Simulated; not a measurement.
# Cl3HOZr + H2: a complex and its separated parts

Aim: how far the complex at one end of a reaction step lies below its separated, relaxed parts, level by level.

Computed with an electronic-structure code, Gaussian basis. Level: PBE0-D4/def2-TZVP structures, single points in def2-TZVPP, no counterpoise correction.

Levels: SPW92, PBE-D4, BLYP-D4, r2SCAN-D4, B97M-V, PBE0-D4, B3LYP-D4, r2SCAN0-D4, BHLYP-D4, CAM-B3LYP-D4, wB97X-V, wB97M-V, B2PLYP, PBE-QIDH, RPA on PBE, Hartree-Fock, MP2, CCSD, CCSD(T).

Cores are frozen in the correlated methods. Core potentials replace the inner electrons past krypton, and spin-orbit coupling is left out. B3LYP uses VWN-RPA correlation. B2PLYP carries no dispersion term here.

89 further runs of the same task are left out: 1 that didn't finish, 88 set aside as unsound or not needed.

## (1) Where the work starts

The complex: 8 atoms, charge 0, spin multiplicity 1.

Atoms are counted from 1 here; the program's logs count them from 0.

Bond lengths: Zr1–O2 1.878 Å, Zr1–Cl3 2.335 Å, Zr1–Cl4 2.338 Å, Zr1–Cl5 2.338 Å, O2–H8 0.954 Å, H6–H7 0.747 Å. Angles: O2–Zr1–Cl3 108.7°, O2–Zr1–Cl4 109.6°, O2–Zr1–Cl5 109.6°, Cl3–Zr1–Cl4 109.2°, Cl3–Zr1–Cl5 109.2°, Cl4–Zr1–Cl5 110.5°, Zr1–O2–H8 179.1°.

Geometry (Å):

```xyz
8
Cl3H3OZr
Zr    0.0098   -0.3065   -0.9748
O     1.0704   -0.9823    0.4199
Cl    0.5343   -1.4580   -2.9375
Cl   -2.2499   -0.6343   -0.4727
Cl    0.4617    1.9675   -1.2741
H    -0.4446    1.6145    1.9800
H    -0.9833    1.1164    2.1208
H     1.6015   -1.3172    1.1384
```

Its parts: Cl3HOZr holds atoms 1, 2, 3, 4, 5, 8; H2 holds atoms 6, 7. Each part counts its atoms afresh in its own runs.

## (2) Relaxing Cl3HOZr alone

relax-a/in.yaml

```yaml
crystal:
  periodic: [false, false, false]
  atoms:
    - {symbol: Zr, position_ang: [0.009770, -0.306530, -0.974808]}
    - {symbol: O, position_ang: [1.070441, -0.982285, 0.419921]}
    - {symbol: Cl, position_ang: [0.534272, -1.458049, -2.937467]}
    - {symbol: Cl, position_ang: [-2.249857, -0.634275, -0.472698]}
    - {symbol: Cl, position_ang: [0.461726, 1.967490, -1.274133]}
    - {symbol: H, position_ang: [1.601525, -1.317247, 1.138386]}
basis:
  gaussian: {orbitals: def2-TZVP}
hamiltonian: {xc: pbe0, dispersion: d4}
relax: {f_tol: 0.005, max_steps: 200}
```

Run with:

```
> dft run in.yaml --threads 8 --pin off --events-out ev --progress --plain --max-ram 19148MiB
```

The runs that follow: Relaxing H2 alone; SPW92/def2-TZVPP; PBE-D4/def2-TZVPP; BLYP-D4/def2-TZVPP; r2SCAN-D4/def2-TZVPP; B97M-V/def2-TZVPP; PBE0-D4/def2-TZVPP; B3LYP-D4/def2-TZVPP; r2SCAN0-D4/def2-TZVPP; BHLYP-D4/def2-TZVPP; CAM-B3LYP-D4/def2-TZVPP; wB97X-V/def2-TZVPP; wB97M-V/def2-TZVPP; B2PLYP/def2-TZVPP; PBE-QIDH/def2-TZVPP; RPA on PBE/def2-TZVPP; CCSD(T)/def2-TZVPP; Vibrations of Cl3HOZr; Vibrations of H2.

What does the calculation give? Wanted: complex less parts, CCSD(T)/def2-TZVPP; with zero-point energy; largest T1 diagnostic.

**Answer**, as computed:

| quantity | value |
| --- | --- |
| complex less parts, CCSD(T)/def2-TZVPP | -0.0292 eV |
| with zero-point energy | +0.0072 eV |
| largest T1 diagnostic | 0.016 |

At CCSD(T) the complex lies 0.0292 eV below its parts. Among the functionals r2SCAN-D4 lands nearest to CCSD(T) (-0.0002 eV) and SPW92 farthest (-0.0431 eV). By rung, the mean size of the error is: LDA 0.0431, GGA 0.0112, meta-GGA 0.0049, hybrid 0.0071, range-separated hybrid 0.0095, double hybrid 0.0165 eV. PBE-D4 gives a relative energy 0.0154 eV too low, an error of 53 % of the reference. No counterpoise was applied, and triple zeta lacks some correlation, so the CCSD(T) reference has a basis error of its own, and close matches with it are partly luck.

Run times: 151 of the runs behind this (inputs of 2 to 8 atoms) needed 0.1 s to 3.3 min of wall time each (median 2.7 s), on 8 threads of Arm Neoverse V1. For example: PBE-D4/def2-TZVPP (7 runs, 2 to 8 atoms), 0.1 to 2 s each; B3LYP-D4/def2-TZVPP (7 runs, 2 to 8 atoms), 0.1 to 2.9 s each; r2SCAN-D4/def2-TZVPP (7 runs, 2 to 8 atoms), 0.35 to 4.7 s each; PBE0-D4/def2-TZVP relaxation (4 runs, 2 to 6 atoms), 0.15 to 11 s each; wB97M-V/def2-TZVPP (7 runs, 2 to 8 atoms), 0.15 to 8.5 s each; CCSD(T)/def2-TZVPP (7 runs, 2 to 8 atoms), 0.1 s to 3.3 min each. This isn't a like-for-like benchmark. The hosts were shared with other jobs. The program was a development build.
